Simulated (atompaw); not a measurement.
**A PAW (atompaw) potential for Ta, from input to tests**

Task: generate the file, and judge it by its logarithmic derivatives, its ghosts and its cutoff.

Method: atompaw 4.2.0.5, LDA (PW92), scalar-relativistic.

**1. Settings**

The settings as typed:

```json
{"element": "tantalum (Ta, Z = 73)", "type": "PAW", "frozen core": "[Xe] 4f14", "valence charge": "5", "reference configuration": "5d3 6s2 6p0", "partial waves": "6s (bound): rc 2.90 bohr; 6s channel at -0.1 Ry: rc 3.00 bohr; 6p (bound, empty): rc 3.00 bohr; 6p channel at 0.45 Ry: rc 3.00 bohr; 5d (bound): rc 2.50 bohr; 5d channel at 0.55 Ry: rc 3.00 bohr", "local potential": "vpsmatchnc scheme with l = 3 at 0 Ry, radius 2.80 bohr", "core correction": "smooth core density matched at 1.80 bohr", "augmentation charge": "besselshape compensation charge, radius 2.60 bohr; PAW radius 3.00 bohr; waves and projectors: custom polynom2 7 10 vanderbiltortho"}
```

The outer shells as boxes (Hund's rule for the drawing; the calculation is spin-unpolarised):

```
[Xe] core
4f [↑↓][↑↓][↑↓][↑↓][↑↓][↑↓][↑↓]
5d [↑ ][↑ ][↑ ][  ][  ]
6s [↑↓]
6p [  ][  ][  ]
```

The nodes and maxima of the atom's own shells, from an earlier all-electron run, set the scale for the radii.

All-electron outer shells of the reference configuration (LDA (PW92), scalar-relativistic, ld1.x):

```csv
shell,level (eV),outermost node (bohr),outermost maximum (bohr)
5p,-39.56,0.58,1.13
4f,-24.93,–,0.44
6s,-5.61,1.32,2.74
5d,-3.78,0.65,1.58
6p,-1.48,1.59,3.89
```

**2. Generating the potential**

The input, Ta.input:

```
Ta 73
LDA-PW scalarrelativistic loggrid 2001 logderivrange -2 5 176
6 6 5 4 0 0
6 1 0
5 2 3
0 0 0
c
c
c
c
c
v
c
c
c
c
v
c
c
v
c
2
3.00 2.60 2.80 1.80
y
-0.1
n
y
0.45
n
y
0.55
n
custom polynom2 7 10 vanderbiltortho besselshape
3 0 vpsmatchnc
2.90
3.00
3.00
3.00
2.50
3.00
PWSCFOUT
UPFDX 0.0125d0 UPFXMIN -7.d0 UPFZMESH 73.d0
END
```

Command:

```sh
$ atompaw < Ta.input > Ta.log
```

Output in the file Ta (summary file):

```text
 Completed calculations for Ta (AE)

 Exchange-correlation type: LDA, Perdew-Wang correlation

 Radial integration grid is logarithmic 
 r0 =   9.3554737E-05 h =   6.8294958E-03   n =      2001 rmax =   8.0000000E+01

 Scalar relativistic calculation

 AEatom converged in  46 iterations
   nz     =  73.00
   delta  =       7.280507920951E-15

 All Electron Orbital energies:         
  n  l      occupancy      energy
  1  0      2.0000000E+00 -4.9475408E+03
  2  0      2.0000000E+00 -8.5012421E+02
  3  0      2.0000000E+00 -1.9470968E+02
  4  0      2.0000000E+00 -3.9648154E+01
  5  0      2.0000000E+00 -5.3796497E+00
  6  0      2.0000000E+00 -4.1253249E-01
  2  1      6.0000000E+00 -7.4526530E+02
  3  1      6.0000000E+00 -1.6352737E+02
  4  1      6.0000000E+00 -2.9414766E+01
  5  1      6.0000000E+00 -2.9077810E+00
  6  1      0.0000000E+00 -1.0859875E-01
  3  2      1.0000000E+01 -1.2708373E+02
  4  2      1.0000000E+01 -1.6316748E+01
  5  2      3.0000000E+00 -2.7801589E-01
  4  3      1.4000000E+01 -1.8322573E+00

 Total energy
   Total                    :   -31190.68879261693655

 ---
 Completed calculations for Ta (SC)

 Exchange-correlation type: LDA, Perdew-Wang correlation

 Radial integration grid is logarithmic 
 r0 =   9.3554737E-05 h =   6.8294958E-03   n =      2001 rmax =   8.0000000E+01

 Scalar relativistic calculation

 SCatom converged in   5 iterations
   nz     =  73.00
   delta  =       5.253505640877E-17

 Valence Electron Orbital energies:         
  n  l      occupancy      energy
   6  0      2.0000000E+00 -4.1253249E-01
   6  1      0.0000000E+00 -1.0859875E-01
   5  2      3.0000000E+00 -2.7801589E-01

 Total energy
   Total                    :   -31190.68879262647533
   Valence                  :     -617.01216859900489

 PAW parameters: 
       lmax =            2
         rc =    3.0157205243774672     
        irc =         1521
   rc_shape =    2.6127794678357965     
    rc_vloc =    2.8166313959580673     
    rc_core =    1.8068876600909891     
   Vloc: VPS match (norm-conservation) with l= 3;e=   0.0000E+00
   Projector type: improved polynomial pseudization + Vanderbilt ortho.
   Bessel compensation charge shape zeroed at   2.6128E+00

 Number of basis functions     6
 No.   n  nodes  l      Energy         Cp coeff         Occ
  1    6    5    0   -0.4125325E+00  0.1161818E+04  0.2000000E+01
  2  999    6    0   -0.1000000E+00  0.2209010E+03  0.0000000E+00
  3    6    4    1   -0.1085988E+00  0.7453796E+03  0.0000000E+00
  4  999    5    1    0.4500000E+00  0.7777368E+02  0.0000000E+00
  5    5    2    2   -0.2780159E+00 -0.1104060E+01  0.3000000E+01
  6  999    3    2    0.5500000E+00  0.2358059E+01  0.0000000E+00

 Eigenvalues of overlap operator (in the basis of projectors):
    1        3.02457852E-02
    2        8.79483866E-01
    3        1.69664161E+00
    4        2.20973112E+03
    5        3.76385504E+03
    6        2.59443099E+04

 Orbital leakage outside PAW augmentation regions
   orb  is_core?  %out_of_sphere
   1 0    T           0.00
   2 0    T           0.00
   3 0    T           0.00
   4 0    T           0.00
   5 0    T           0.03
   6 0    F          53.80
   2 1    T           0.00
   3 1    T          -0.00
   4 1    T           0.00
   5 1    T           0.34
   6 1    F          85.20
   3 2    T           0.00
   4 2    T           0.00
   5 2    F          19.54
   4 3    T           0.02

 Summary of PAW energies
   Total valence energy     :   -617.01217121606271
   Smooth energy            :     -1.92896973977308
   One center               :   -615.08320147628967
   Smooth kinetic           :      3.63207477496772
   Vloc energy              :     -0.47055663936797
   Smooth exch-corr         :    -10.71527906005122
   One-center xc            :   -601.05045934723626
```

Run time: 17 s. Hardware: 1 thread of AMD EPYC 9R45, shared host.

All-electron and pseudo partial waves u(r) = r·R(r), from the program's wave files:

```
r (bohr)    5d AE   5d PS    6p AE   6p PS
   0.115   0.1985  0.0002  -0.0598  0.0007
   0.231  -0.0457  0.0014  -0.0028  0.0030
   0.346  -0.2787  0.0047   0.1115  0.0067
   0.462  -0.2705  0.0113   0.0893  0.0120
   0.577  -0.1197  0.0221  -0.0037  0.0187
   0.692   0.0719  0.0382  -0.0985  0.0271
   0.808   0.2538  0.0607  -0.1657  0.0371
   0.923   0.4027  0.0902  -0.1979  0.0487
   1.038   0.5166  0.1272  -0.2000  0.0619
   1.154   0.5988  0.1726  -0.1791  0.0770
   1.269   0.6530  0.2249  -0.1425  0.0937
   1.385   0.6858  0.2841  -0.0957  0.1122
   1.500   0.7014  0.3471  -0.0439  0.1322
   1.615   0.7043  0.4114   0.0098  0.1538
   1.731   0.6977  0.4736   0.0638  0.1770
   1.846   0.6842  0.5276   0.1154  0.2014
   1.962   0.6658  0.5697   0.1646  0.2270
   2.077   0.6442  0.5949   0.2100  0.2531
   2.192   0.6205  0.6017   0.2516  0.2797
   2.308   0.5952  0.5912   0.2897  0.3066
   2.423   0.5696  0.5694   0.3237  0.3328
   2.538   0.5438  0.5438   0.3539  0.3582
   2.654   0.5179  0.5179   0.3807  0.3823
   2.769   0.4927  0.4927   0.4040  0.4044
   2.885   0.4679  0.4679   0.4242  0.4242
   3.000   0.4440  0.4440   0.4412  0.4412
```

**3. Scattering by logarithmic derivatives**

Taken from the files of the generation run. The phase is arctan(r·u′/u) with u = r·R, unwrapped, with energies in Ry. A pole is an energy at which the radial function vanishes at the test radius. The pseudo phase is shifted by a multiple of π to meet the all-electron one at the reference energy. Levels narrower than the energy grid can be missing from the poles. The last column is the largest difference on the grid between −1 and +1 Ry.

| channel | radius (bohr) | reference (Ry) | poles AE | poles PS | window around the reference with phases within 0.05 rad (Ry) | largest difference near zero (rad) |
| --- | --- | --- | --- | --- | --- | --- |
| s | 3.02 | -0.41 | 1.13 | 1.13 | below 3.1 | 0.000 |
| p | 3.02 | -0.11 | 2.43 | -0.46, 2.37 | -0.4 to 3.3 | 3.138 |
| d | 3.02 | -0.28 | 0.11, 4.73 | 0.11, 1.12 | below 0.9 | 0.042 |

Phases (rad) along the scan:

```
E (Ry)    p AE    p PS    s AE    s PS
 -2.00   1.330   4.460   1.258   1.258
 -1.52   1.282   4.417   1.167   1.167
 -1.04   1.209   4.346   0.951   0.951
 -0.56   1.069   4.207   0.121   0.121
 -0.08   0.696   0.696  -1.082  -1.082
  0.40  -0.420  -0.420  -1.405  -1.405
  0.88  -1.159  -1.159  -1.529  -1.529
  1.36  -1.389  -1.389  -1.602  -1.603
  1.84  -1.494  -1.496  -1.659  -1.662
  2.32  -1.559  -1.565  -1.718  -1.725
  2.80  -1.608  -1.624  -1.793  -1.814
  3.28  -1.653  -1.697  -1.922  -2.007
  3.76  -1.703  -1.858  -2.243  -2.832
  4.24  -1.768  -3.255  -3.335  -4.218
  4.72  -1.880  -4.476  -4.197  -4.520
```

**4. Plane-wave convergence, by spherical Bessel functions**

This step uses the generator's waves and projectors in a separate script. Basis: spherical Bessel functions vanishing at 20 bohr, q² up to the cutoff; potential fixed at the reference.

All-electron valence levels (Ry): 6s -0.4125, 6p -0.1086, 5d -0.2780. The lowest levels of each channel (Ry) by cutoff; the last column sums, over occupied levels, occupation times the distance from the level at 400 Ry. A positive value at high cutoff is not a bound level.

```
cutoff (Ry)      s #1     s #2     p #1     p #2     d #1    f #1  Σ f·Δε (mRy)
          8  -21.7063  -0.4121  -0.1085   0.0490   0.0510  0.1085         988.1
         15  -56.5398  -0.4125  -0.1086   0.0490  -0.2631  0.1085          44.8
         21  -60.7978  -0.4125  -0.1852  -0.1086  -0.2749  0.1085           9.4
         35  -61.0475  -0.4125  -0.4267  -0.1086  -0.2772  0.1085           2.3
         45  -61.0903  -0.4125  -0.4453  -0.1086  -0.2775  0.1085           1.6
         50  -61.0944  -0.4125  -0.4468  -0.1086  -0.2778  0.1085           0.7
         60  -61.0971  -0.4125  -0.4476  -0.1086  -0.2778  0.1085           0.6
        400  -61.1006  -0.4125  -0.4480  -0.1086  -0.2780  0.1085           0.0
```

The sum stays within 10 mRy from 21 Ry and within 1 mRy from 50 Ry. The sum leaves out empty levels, which can need more. Ghost test: ghost states, bound below the all-electron valence or empty levels of the same l: s at -831.3 eV, p at -6.1 eV.

**5. Outcome**

| quantity | value |
| --- | --- |
| cutoffs for 10 and 1 mRy, occupied levels | 21 Ry and 50 Ry |
| bound ghosts | s at -831.32 eV, p at -6.10 eV |
| largest phase difference near zero energy, channels read | 3.138 rad |
| lowest eigenvalue of the overlap (Bessel basis) | 0.021 (s) |
| share of valence orbitals outside the PAW sphere | 6s 54 %, 6p 85 %, 5d 20 % |
| UPF file | written |

It has a bound ghost (s, p), a state that the atom doesn't have, and that rules the file out. It counts as soft on the atom, with 21 Ry needed at the looser tolerance. The slowest occupied level is 5d: taken alone it needs 35 Ry to come within 1 mRy, against 8 Ry for 6s. Near zero energy the largest phase difference among the channels read is 3.14 rad, in the p channel (at the energies tabulated). A step near π is an extra or missing state, not a misfit of shape. In the d channel the atom's pole at 4.73 Ry sits lower, at 1.12 Ry, in the pseudo curve. The pseudo curves have a pole with no partner nearby in the atom's: p at -0.46 Ry. These are tests on the free atom; a crystal test is still owed.
